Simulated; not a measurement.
# Cs2HfTe3: what a guessed cell relaxes into

Aim: relax a trial structure of Cs2HfTe3 and see where it ends.

Program: an electronic-structure code. Level of theory: DFT PBE, scalar-relativistic, plane waves, PAW. These are calculated values, not measurements.

### 1 Starting point

Symmetry: R-3m, No. 166, trigonal system. Conventional cell: a = 6.399 Å, b = 6.399 Å, c = 12.956 Å, α = 90.00°, β = 90.00°, γ = 120.00°. Around Cs (site symmetry 3m) lie 1 Hf at 1.61 Å. Around Hf (site symmetry -3m) lie 2 Cs at 1.61 Å. Te (site symmetry 2/m) has 2 Hf at 3.20 Å and 4 Te at 3.20 Å and 6 Cs at 3.28 to 3.58 Å as nearest neighbours.

Coordinates:

```xyz
6
Lattice="3.1994 1.8472 4.3186 -3.1994 1.8472 4.3186 0.0000 -3.6943 4.3186" Properties=species:S:1:pos:R:3 pbc="T T T"
Cs    0.0000    0.0000    1.6103
Cs    0.0000    0.0000   11.3455
Hf    0.0000    0.0000    0.0000
Te    0.0000    1.8472    4.3186
Te   -1.5997   -0.9236    4.3186
Te    1.5997   -0.9236    4.3186
```

A structure generator made this guess: random cell by space group and Wyckoff sites (R-3m, No. 166). Lengths come from tabulated atomic sizes and are only a guess.

### 2 The guess as it stands, on a coarse mesh

input.yaml reads:

```yaml
crystal:
  lattice:
    - [3.19935818, 1.84715031, 4.31858928]
    - [-3.19935818, 1.84715031, 4.31858928]
    - [0.0, -3.69430061, 4.31858928]
  atoms:
    - { symbol: Cs, position: [0.1242911, 0.1242911, 0.1242911] }
    - { symbol: Cs, position: [0.8757089, 0.8757089, 0.8757089] }
    - { symbol: Hf, position: [0.0, 0.0, 0.0] }
    - { symbol: Te, position: [0.5, 0.5, 0.0] }
    - { symbol: Te, position: [0.0, 0.5, 0.5] }
    - { symbol: Te, position: [0.5, 0.0, 0.5] }
basis:
  ecutwfc: 420
kpoints:
  mp_grid: { grid: [3, 3, 3] }
hamiltonian:
  xc: pbe
scf:
  occupations: { method: gaussian, width: 0.1 }
  lower_state_search: "off"
output:
  forces: true
  stress: true
  eigenvalues: true
```

Launch:

```console
$ dft run input.yaml --threads 1 --pin off --max-ram 2560MiB --backend cpu --events-out ev --progress --plain --runs-dir out
```

The program printed (excerpt; [...] marks lines left out):

```text
[...]
SCF converged after 16 iterations
Free energy (F): -47938.861678 eV
[...]
E sigma→0 (E₀):  -47938.845344 eV
Entropy (-TS):   -0.032669 eV (-5.445 meV/atom)
Fermi energy:    13.460593 eV
[...]
--- Forces (eV/Å), atoms counted from 1 ---
  atom   1  Cs     0.00000000     0.00000004   111.58966143
  atom   2  Cs     0.00000000    -0.00000004  -111.58966143
  atom   3  Hf    -0.00000000     0.00000000     0.00000000
  atom   4  Te     0.00000000    -0.00000000     0.00000000
  atom   5  Te     0.00000000     0.00000000     0.00000000
  atom   6  Te     0.00000000     0.00000000     0.00000000
[...]
--- Stress (GPa, compression-positive) ---
        7.113673       0.000000       0.000000
        0.000000       7.113673       0.000000
        0.000000       0.000000     389.066216
  P = ⅓ Tr σ = 134.4312 GPa (1344.312 kbar)
--- Band table (eV; the first three rows and the last of 6) ---
[...]
```

Wall time 17 s (1 thread of Arm Neoverse V2, shared host); peak memory 0.46 GiB.

The probe gives pressure 134.4 GPa, largest force 111.59 eV/Å, gap on this mesh none (metal). A guess like this is first relaxed loosely on the coarse mesh.

### 3 Rough relaxation on the coarse mesh

Edit input.yaml of step 2 so:

```diff
@@ -25 +25,6 @@
   eigenvalues: true
+relax:
+  adjacent_minimum: "off"
+  f_tol: 0.04
+  max_steps: 70
+  cell: { stress_tol: 0.4 }
```

Launch:

```console
$ dft run input.yaml --threads 1 --pin off --max-ram 2560MiB --backend cpu --events-out ev --progress --plain --runs-dir out
```

The program printed:

```text
Warning: RAYON_NUM_THREADS=1 ignored (pool sized by the plan → 1); use --threads N
Engine: dft, aarch64-unknown-linux-gnu
Pseudopotentials: kind: paw
Pseudopotential: Cs, paw, valence charge 9, recommended cutoff 420 eV (normal), Cs.paw
Pseudopotential: Hf, paw, valence charge 26, recommended cutoff 420 eV (normal), Hf.paw
Pseudopotential: Te, paw, valence charge 16, recommended cutoff 420 eV (normal), Te.paw
Functional definition: PBE
  parameter kappa = 0.804
  parameter beta = 0.06672455060314922
  exchange = pbe_x(kappa = kappa, mu = beta*pi^2/3)
  correlation = pbe_c(beta = beta)
Crystal: 6 atoms, lattice volume = 153.129 Å³
Basis set: ecut = 420 eV, 3039 PW (Γ), exchange–correlation on 80×80×80 points (8 copies of the dense FFT grid, shifted against one another)
Bands: 56, of which v1, the nominal top of the filled ones, is band 46 counted from 1 (45 counted from 0)
Symmetry: 12 space group operations
Space group: R-3m (ITA 166), of the structure as read, at distance tolerance 5.3e-5 Å
k-points: 6 of 27
Non-local potential: Cs, projectors of the file, l = 0: 3, l = 1: 2, l = 2: 2, l = 3: 2
Non-local potential: Hf, projectors of the file, l = 0: 3, l = 1: 2, l = 2: 2, l = 3: 3
Non-local potential: Te, projectors of the file, l = 0: 2, l = 1: 2, l = 2: 2, l = 3: 2
PAW form: soft (Blöchl's): semilocal exchange-correlation on the pseudo side does not see the compensation charge
PAW one-centre angular grid: Cs, 194 points (default); XC on 64 Gauss nodes
PAW one-centre angular grid: Hf, 590 points (default); XC on 64 Gauss nodes
PAW one-centre angular grid: Te, 590 points (default); XC on 64 Gauss nodes
Initial density: superposition of atomic densities (neutral atoms: chi_scale 0, normalization atom), corrected by the library's trained network
Initial wavefunctions: pseudopotential atomic-orbital guess
Functional: x = pbe(κ = 0.804, μ = 0.2195149727645171), c = pbe(β = 0.06672455060314922)
SCF iter   1: F=—  HF=-86045.586633 eV  |F-HF|=—  |Δ(HF+E_count)|=         —  Δρ=4.65e0  dr2=5.64e4  ethr=1.77e-3  ⟨swp⟩=63.8  Hψ=9888  notcnv=1  defer=30
preconditioner: auto → Resta (q_TF=auto, 2.506 Å⁻¹)  ε∞=1.6  [insulator: Δε(μ)=1.086 eV  Ē_g=24.385 eV  σ=0.100 eV  W_gap=1.00  n_scr=50 (ndim 8)  ℏωp=19.4 eV  f_vac=0.438  D(μ)=0.00/eV (n_scr^D=0)  ε∞_Penn≈1.6  vacuum switching on, ρ_ref=4.3e-2 e/Å³]
SCF iter   2: F=—  HF=-54017.728424 eV  |F-HF|=—  |Δ(HF+E_count)|=    3.20e4  Δρ=2.04e0  dr2=1.39e4  ethr=1.77e-3  ⟨swp⟩=34.5  Hψ=12498  notcnv=0  defer=59
preconditioner: auto → LDOS  [insulator: Δε(μ)=0.339 eV  Ē_g=14.851 eV  σ=0.100 eV  W_gap=0.75  n_scr=50 (ndim 8)  ℏωp=20.8 eV  f_vac=0.390  D(μ)=4.08/eV (n_scr^D=20)  ε∞_Penn≈3.0  β→1.0]
SCF iter   3: F=—  HF=-50565.136562 eV  |F-HF|=—  |Δ(HF+E_count)|=    3.45e3  Δρ=1.60e0  dr2=7.96e3  ethr=1.77e-3  ⟨swp⟩=24.5  Hψ=8022  notcnv=0  defer=28
SCF iter   4: F=—  HF=-48303.215389 eV  |F-HF|=—  |Δ(HF+E_count)|=    2.26e3  Δρ=4.55e-1  dr2=5.71e2  ethr=1.77e-3  ⟨swp⟩=18.7  Hψ=4616  notcnv=0  defer=24
SCF iter   5: F=—  HF=-48021.035950 eV  |F-HF|=—  |Δ(HF+E_count)|=    2.82e2  Δρ=2.52e-1  dr2=2.27e2  ethr=1.77e-3  ⟨swp⟩=10.7  Hψ=1898  notcnv=0  defer=19
SCF iter   6: F=—  HF=-47975.716743 eV  |F-HF|=—  |Δ(HF+E_count)|=    4.53e1  Δρ=2.11e-1  dr2=1.61e2  ethr=1.77e-3  ⟨swp⟩=16.3  Hψ=2473  notcnv=0  defer=21
SCF iter   7: F=—  HF=-47941.569054 eV  |F-HF|=—  |Δ(HF+E_count)|=    3.41e1  Δρ=6.47e-2  dr2=1.74e1  ethr=1.77e-3  ⟨swp⟩=13.0  Hψ=1850  notcnv=0  defer=13
SCF iter   8: F=—  HF=-47939.513090 eV  |F-HF|=—  |Δ(HF+E_count)|=    2.06e0  Δρ=2.77e-2  dr2=2.36e0  ethr=1.77e-3  ⟨swp⟩=7.2  Hψ=1004  notcnv=0  defer=18
SCF iter   9: F=—  HF=-47938.871832 eV  |F-HF|=—  |Δ(HF+E_count)|=   6.41e-1  Δρ=7.79e-3  dr2=1.78e-1  ethr=1.77e-3  ⟨swp⟩=4.2  Hψ=686  notcnv=0  defer=17
SCF iter  10: F=—  HF=-47938.868374 eV  |F-HF|=—  |Δ(HF+E_count)|=   3.46e-3  Δρ=3.29e-3  dr2=3.96e-2  ethr=1.94e-4  ⟨swp⟩=3.0  Hψ=506  notcnv=0  defer=17
SCF iter  11: F=—  HF=-47938.861820 eV  |F-HF|=—  |Δ(HF+E_count)|=   6.55e-3  Δρ=7.52e-4  dr2=1.47e-3  ethr=4.31e-5  ⟨swp⟩=2.3  Hψ=519  notcnv=0  defer=16
SCF iter  12: F=—  HF=-47938.861714 eV  |F-HF|=—  |Δ(HF+E_count)|=   1.06e-4  Δρ=3.18e-4  dr2=2.02e-4  ethr=1.60e-6  ⟨swp⟩=2.2  Hψ=486  notcnv=0  defer=16
SCF iter  13: F=—  HF=-47938.861703 eV  |F-HF|=—  |Δ(HF+E_count)|=   1.08e-5  Δρ=1.63e-4  dr2=5.88e-5  ethr=2.19e-7  ⟨swp⟩=2.0  Hψ=480  notcnv=0  defer=16
SCF iter  14: F=—  HF=-47938.861680 eV  |F-HF|=—  |Δ(HF+E_count)|=   2.26e-5  Δρ=4.96e-5  dr2=8.59e-6  ethr=6.39e-8  ⟨swp⟩=2.0  Hψ=449  notcnv=0  defer=16
SCF iter  15: F=—  HF=-47938.861678 eV  |F-HF|=—  |Δ(HF+E_count)|=   2.38e-6  Δρ=9.58e-6  dr2=2.11e-7  ethr=9.33e-9  ⟨swp⟩=2.0  Hψ=597  notcnv=0  defer=16
SCF iter  16: F=-47938.861678 eV  HF=-47938.861678 eV  |F-HF|=1.12e-8  |Δ(HF+E_count)|=   1.65e-8  Δρ=2.56e-6  dr2=2.03e-8  ethr=1.09e-10  ⟨swp⟩=21.8  Hψ=2656  notcnv=0
SCF 1 converged in 16 iterations: F = -47938.861678 eV  dr2 = 2.03e-8
relax step   1: F+E_penalty+E_count = -47938.86167797 eV  Δ(F+E_penalty+E_count) = +0.000e0 eV  max|allowed force component| = 1.116e2 eV/Å  Δτ_max = 0.0000 Å  P = +134.431 GPa  Ω = 153.129 Å³  (16 SCF iters, dr2 threshold 1.00e-7 eV, accepted)
[... from here on, the SCF cycles and remarks between the steps are left out ...]
relax step   2: F+E_penalty+E_count = -47973.48363232 eV  Δ(F+E_penalty+E_count) = -3.462e1 eV  max|allowed force component| = 4.519e1 eV/Å  Δτ_max = 0.1944 Å  P = +70.159 GPa  Ω = 156.778 Å³  energy of the carried Pulay correction = -5.407e-3 eV  (11 SCF iters, dr2 threshold 6.00e-7 eV, accepted)
relax step   3: F+E_penalty+E_count = -47986.44871611 eV  Δ(F+E_penalty+E_count) = -1.297e1 eV  max|allowed force component| = 2.405e1 eV/Å  Δτ_max = 0.0832 Å  P = +42.533 GPa  Ω = 166.592 Å³  energy of the carried Pulay correction = -1.934e-2 eV  (11 SCF iters, dr2 threshold 6.00e-7 eV, accepted)
relax step   4: F+E_penalty+E_count = -47994.38016994 eV  Δ(F+E_penalty+E_count) = -7.931e0 eV  max|allowed force component| = 1.027e1 eV/Å  Δτ_max = 0.1041 Å  P = +23.938 GPa  Ω = 176.864 Å³  energy of the carried Pulay correction = -3.304e-2 eV  (10 SCF iters, dr2 threshold 6.00e-7 eV, accepted)
relax step   5: F+E_penalty+E_count = -47997.80895930 eV  Δ(F+E_penalty+E_count) = -3.429e0 eV  max|allowed force component| = 4.435e0 eV/Å  Δτ_max = 0.0651 Å  P = +13.885 GPa  Ω = 186.851 Å³  energy of the carried Pulay correction = -4.558e-2 eV  (10 SCF iters, dr2 threshold 6.00e-7 eV, accepted)
relax step   6: F+E_penalty+E_count = -47999.49717786 eV  Δ(F+E_penalty+E_count) = -1.688e0 eV  max|allowed force component| = 1.767e0 eV/Å  Δτ_max = 0.0442 Å  P = +7.710 GPa  Ω = 196.639 Å³  energy of the carried Pulay correction = -5.718e-2 eV  (10 SCF iters, dr2 threshold 6.00e-7 eV, accepted)
relax step   7: F+E_penalty+E_count = -48000.29973319 eV  Δ(F+E_penalty+E_count) = -8.026e-1 eV  max|allowed force component| = 6.759e-1 eV/Å  Δτ_max = 0.0273 Å  P = +3.724 GPa  Ω = 205.256 Å³  energy of the carried Pulay correction = -6.688e-2 eV  (11 SCF iters, dr2 threshold 6.00e-7 eV, accepted)
relax step   8: F+E_penalty+E_count = -48000.61037245 eV  Δ(F+E_penalty+E_count) = -3.106e-1 eV  max|allowed force component| = 2.861e-1 eV/Å  Δτ_max = 0.0224 Å  P = +0.741 GPa  Ω = 212.690 Å³  energy of the carried Pulay correction = -7.489e-2 eV  (10 SCF iters, dr2 threshold 6.00e-7 eV, accepted)
relax step   9: F+E_penalty+E_count = -48000.63683201 eV  Δ(F+E_penalty+E_count) = -2.646e-2 eV  max|allowed force component| = 1.446e-1 eV/Å  Δτ_max = 0.0291 Å  P = -0.134 GPa  Ω = 215.721 Å³  energy of the carried Pulay correction = -7.806e-2 eV  (8 SCF iters, dr2 threshold 6.00e-7 eV, accepted)
relax step  10: F+E_penalty+E_count = -48000.64112607 eV  Δ(F+E_penalty+E_count) = -4.294e-3 eV  max|allowed force component| = 4.321e-2 eV/Å  Δτ_max = 0.0307 Å  P = +0.149 GPa  Ω = 215.556 Å³  energy of the carried Pulay correction = -7.789e-2 eV  (7 SCF iters, dr2 threshold 6.00e-7 eV, accepted)
relax step  11: F+E_penalty+E_count = -48000.64103545 eV  Δ(F+E_penalty+E_count) = +9.062e-5 eV  max|allowed force component| = 4.610e-3 eV/Å  Δτ_max = 0.0055 Å  P = -0.039 GPa  Ω = 216.077 Å³  energy of the carried Pulay correction = -7.843e-2 eV  (6 SCF iters, dr2 threshold 1.17e-7 eV, accepted)
relax step  12: F+E_penalty+E_count = -48001.20056142 eV  Δ(F+E_penalty+E_count) = -5.595e-1 eV  max|allowed force component| = 1.377e-3 eV/Å  Δτ_max = 0.0000 Å  P = +2.997 GPa  Ω = 216.077 Å³  stress off target by 7.73e0 GPa  SCF on the basis re-selected at this cell (its energy is not comparable with the rows above)  (8 SCF iters)
relax step  13: F+E_penalty+E_count = -48001.59082224 eV  Δ(F+E_penalty+E_count) = -3.903e-1 eV  max|allowed force component| = 8.112e-2 eV/Å  Δτ_max = 0.0795 Å  P = +3.377 GPa  Ω = 223.011 Å³  energy of the carried Pulay correction = -6.122e-4 eV  (9 SCF iters, dr2 threshold 6.00e-7 eV, accepted)
relax step  14: F+E_penalty+E_count = -48001.99886854 eV  Δ(F+E_penalty+E_count) = -4.080e-1 eV  max|allowed force component| = 7.166e-3 eV/Å  Δτ_max = 0.0307 Å  P = +2.814 GPa  Ω = 232.184 Å³  energy of the carried Pulay correction = -1.493e-3 eV  (9 SCF iters, dr2 threshold 6.00e-7 eV, accepted)
relax step  15: F+E_penalty+E_count = -48002.35046078 eV  Δ(F+E_penalty+E_count) = -3.516e-1 eV  max|allowed force component| = 2.654e-2 eV/Å  Δτ_max = 0.0271 Å  P = +2.097 GPa  Ω = 239.974 Å³  energy of the carried Pulay correction = -2.276e-3 eV  (7 SCF iters, dr2 threshold 6.00e-7 eV, accepted)
relax step  16: F+E_penalty+E_count = -48002.60354368 eV  Δ(F+E_penalty+E_count) = -2.531e-1 eV  max|allowed force component| = 3.840e-2 eV/Å  Δτ_max = 0.0126 Å  P = +1.302 GPa  Ω = 247.366 Å³  energy of the carried Pulay correction = -3.050e-3 eV  (6 SCF iters, dr2 threshold 6.00e-7 eV, accepted)
relax step  17: F+E_penalty+E_count = -48002.75549642 eV  Δ(F+E_penalty+E_count) = -1.520e-1 eV  max|allowed force component| = 2.209e-2 eV/Å  Δτ_max = 0.0289 Å  P = +0.645 GPa  Ω = 254.190 Å³  energy of the carried Pulay correction = -3.789e-3 eV  (6 SCF iters, dr2 threshold 6.00e-7 eV, accepted)
relax step  18: F+E_penalty+E_count = -48002.81475184 eV  Δ(F+E_penalty+E_count) = -5.926e-2 eV  max|allowed force component| = 3.918e-2 eV/Å  Δτ_max = 0.0300 Å  P = +0.028 GPa  Ω = 260.704 Å³  energy of the carried Pulay correction = -4.517e-3 eV  (6 SCF iters, dr2 threshold 6.00e-7 eV, accepted)
relax step  19: F+E_penalty+E_count = -48002.87438349 eV  Δ(F+E_penalty+E_count) = -5.963e-2 eV  max|allowed force component| = 3.954e-2 eV/Å  Δτ_max = 0.0000 Å  P = +0.409 GPa  Ω = 260.704 Å³  stress off target by 1.25e0 GPa  SCF on the basis re-selected at this cell (its energy is not comparable with the rows above)  (7 SCF iters)
relax step  20: F+E_penalty+E_count = -48002.91040100 eV  Δ(F+E_penalty+E_count) = -3.602e-2 eV  max|allowed force component| = 3.035e-2 eV/Å  Δτ_max = 0.0350 Å  P = +0.457 GPa  Ω = 263.504 Å³  energy of the carried Pulay correction = -1.917e-4 eV  (6 SCF iters, dr2 threshold 6.00e-7 eV, accepted)
relax step  21: F+E_penalty+E_count = -48002.92837507 eV  Δ(F+E_penalty+E_count) = -1.797e-2 eV  max|allowed force component| = 3.012e-2 eV/Å  Δτ_max = 0.0340 Å  P = +0.077 GPa  Ω = 270.557 Å³  energy of the carried Pulay correction = -7.428e-4 eV  (6 SCF iters, dr2 threshold 6.00e-7 eV, accepted)
relax step  22: F+E_penalty+E_count = -48002.93150260 eV  Δ(F+E_penalty+E_count) = -3.128e-3 eV  max|allowed force component| = 3.774e-3 eV/Å  Δτ_max = 0.0253 Å  P = +0.016 GPa  Ω = 273.520 Å³  energy of the carried Pulay correction = -9.771e-4 eV  (7 SCF iters, accepted)
relax step  23: F+E_penalty+E_count = -48002.93245114 eV  Δ(F+E_penalty+E_count) = -9.485e-4 eV  max|allowed force component| = 3.848e-3 eV/Å  Δτ_max = 0.0000 Å  P = +0.014 GPa  Ω = 273.520 Å³  stress off target by 6.19e-2 GPa  SCF on the basis re-selected at this cell (its energy is not comparable with the rows above)  (6 SCF iters)
basis re-selected at this cell: Δ(F+E_penalty+E_count) = -9.485e-4 eV, ΔP = -0.002 GPa vs the last step (what re-selecting the basis moved, of the pressure what is left beyond the Pulay correction that the steps carried, after the strain that the cell walked since its last selection, with what the two solves' SCF thresholds leave and, on support functions, any second-order correction that the steps lacked; it is no measure of the basis error at this ecutwfc). The dense FFT grid was sized anew with the basis: this SCF ran on 60×60×60 points, the steps before it on 54×54×54, so part of this shift can come from that change (see relax.cell in the input reference). This SCF's stress stands 6.19e-2 GPa from its target on what of the cell is left free (relax.cell.stress_tol is 4.00e-1 GPa) and its largest allowed force component is 3.85e-3 eV/Å (relax.f_tol is 4.00e-2 eV/Å): within both
SCF converged after 6 iterations
Free energy (F): -48002.932451 eV
Harris-Foulkes:  -48002.932451 eV  (|F-HF|=4.79e-9)
Internal energy: -48002.920762 eV  (E = F + TS)
E sigma→0 (E₀):  -48002.926606 eV
Entropy (-TS):   -0.011690 eV (-1.948 meV/atom)
Fermi energy:    7.434813 eV
--- Per-component energies (eV) ---
  E_band       = -1280.733217
  E_kinetic    = 1245.472090
  E_local      = -16159.756489  (includes V_loc(G=0)·N_el)
  E_nonlocal   = -2115.621158
  E_hartree    = 8166.407377
  E_xc         = -1019.690449
  E_vxc        = -828.893923  (∫ρ·V_xc dr)
  E_paw        = -31045.914115  (= ΣΔE_a)
  E_vpaw       = 245.249093  (= ΣTr[D̂ρ^β])
  E_aug_tail   = -0.000583  (compensation charges beyond the density's cutoff)
  E_ewald      = -7073.817434
  E_smearing   = -0.011690  (= −TS)
  E_closure    = 0.000000  (closes the sum)
  Σ components = -48002.932451   (vs F -48002.932451, Δ=0.00e0)
--- Forces (eV/Å), atoms counted from 1 ---
  atom   1  Cs    -0.00000000     0.00000000     0.00384812
  atom   2  Cs    -0.00000000    -0.00000000    -0.00384812
  atom   3  Hf     0.00000000     0.00000000     0.00000000
  atom   4  Te     0.00000000     0.00000000     0.00000000
  atom   5  Te     0.00000000    -0.00000000     0.00000000
  atom   6  Te     0.00000000    -0.00000000    -0.00000000
  max |Σ_I F_I| component: 2.60e-18 eV/Å
--- Stress (GPa, compression-positive) ---
       -0.009394       0.000000       0.000000
        0.000000      -0.009394       0.000000
       -0.000000       0.000000       0.061887
  P = ⅓ Tr σ = 0.0144 GPa (0.144 kbar)
--- Band table (eV; the first three rows and the last of 6) ---
  k-point 0: bands = ["-56.4196", "-29.7742", "-29.7692", "-29.7692", "-29.7371", "-29.7371", "-29.7165", "-29.6856", "-29.6708", "-29.6708", "-29.6396", "-29.6396", "-29.6375", "-29.6338", "-29.6195", "-29.6195", "-25.0506", "-25.0506", "-24.8114", "-16.1615", "-15.9957", "-6.4189", "-6.4189", "-6.4067", "-6.4043", "-6.3884", "-6.3884", "-6.3691", "-5.4732", "-3.4811", "-3.4811", "-2.9702", "-2.8560", "-2.8560", "-2.7208", "-2.7208", "-2.6815", "1.7775", "2.8843", "2.8843", "3.9346", "5.7860", "5.7860", "5.8709", "7.3304", "7.4773", "7.4773", "8.0116", "8.0116", "8.0207", "8.3447", "9.0473", "9.4108", "9.4108", "9.4833", "9.4833"]
[... 3 lines left out ...]
--- Relaxed structure (20 steps of the walk, 20 accepted, 3 SCFs on fresh bases) ---
  F+E_penalty+E_count = -48002.93245114 eV   max|allowed force component| = 3.848e-3 eV/Å   (the final SCF, on the basis selected at the relaxed cell)
  cell:  # Å, volume = 273.5197 Å³
    - [3.2558996053059226, 1.879794516452274, 7.448278773854321]
    - [-3.2558996053059226, 1.879794516452274, 7.448278773854321]
    - [4.1831413004650735e-34, -3.7595890242810386, 7.44827877603072]
  atoms:
    - { symbol: Cs, position: [0.19360030342801146, 0.19360030342801146, 0.19360030342801152] }
    - { symbol: Cs, position: [0.8063996965719888, 0.8063996965719888, 0.8063996965719891] }
    - { symbol: Hf, position: [-3.570555850775588e-19, -3.5705558507755886e-19, -3.5705558577947e-19] }
    - { symbol: Te, position: [0.49999999999999994, 0.49999999999999994, 0.0] }
    - { symbol: Te, position: [5.551115123125783e-17, 0.5, 0.5] }
    - { symbol: Te, position: [0.5, 5.551115123125783e-17, 0.5] }
```

It took 2.2 min on 1 thread of Arm Neoverse V2, shared host; peak memory 0.63 GiB.

Relaxation path:

```
step  energy from step 1 (eV/cell)  largest force component (eV/Å)  pressure (GPa)  volume (Å³)
   1                        0.0000                        111.5897          134.43       153.13
   2                      -34.6220                         45.1920           70.16       156.78
   3                      -47.5870                         24.0533           42.53       166.59
   4                      -55.5185                         10.2684           23.94       176.86
   5                      -58.9473                          4.4350           13.88       186.85
   6                      -60.6355                          1.7672            7.71       196.64
   7                      -61.4381                          0.6759            3.72       205.26
   8                      -61.7487                          0.2861            0.74       212.69
   9                      -61.7752                          0.1446           -0.13       215.72
  10                      -61.7794                          0.0432            0.15       215.56
  11                      -61.7794                          0.0046           -0.04       216.08
  12                      -62.3389                          0.0014            3.00       216.08
  13                      -62.7291                          0.0811            3.38       223.01
  14                      -63.1372                          0.0072            2.81       232.18
  15                      -63.4888                          0.0265            2.10       239.97
  16                      -63.7419                          0.0384            1.30       247.37
  17                      -63.8938                          0.0221            0.64       254.19
  18                      -63.9531                          0.0392            0.03       260.70
  19                      -64.0127                          0.0395            0.41       260.70
  20                      -64.0487                          0.0303            0.46       263.50
  21                      -64.0667                          0.0301            0.08       270.56
  22                      -64.0698                          0.0038            0.02       273.52
  23                      -64.0708                          0.0038            0.01       273.52
```

Step 1 is the start. Steps 12, 19, 23 each repeat the geometry before them on a plane-wave basis chosen anew, so the energy can jump there without any move.

Lengths and angles in the start's conventional setting:

|  | before | after | change |
| --- | --- | --- | --- |
| a (Å) | 6.399 | 6.512 | +1.8 % |
| b (Å) | 6.399 | 6.512 | +1.8 % |
| c (Å) | 12.956 | 22.345 | +72.5 % |
| volume (Å³/atom) | 25.52 | 45.59 | +78.6 % |
| shortest distance (Å) | 1.610 | 3.256 | +102.2 % |
| space group (0.01 Å) | R-3m | R-3m | same |

Forces and stress were held to the start's 12 operations: a distortion of lower symmetry was not tested.

(Continued in part 2 of 2.)
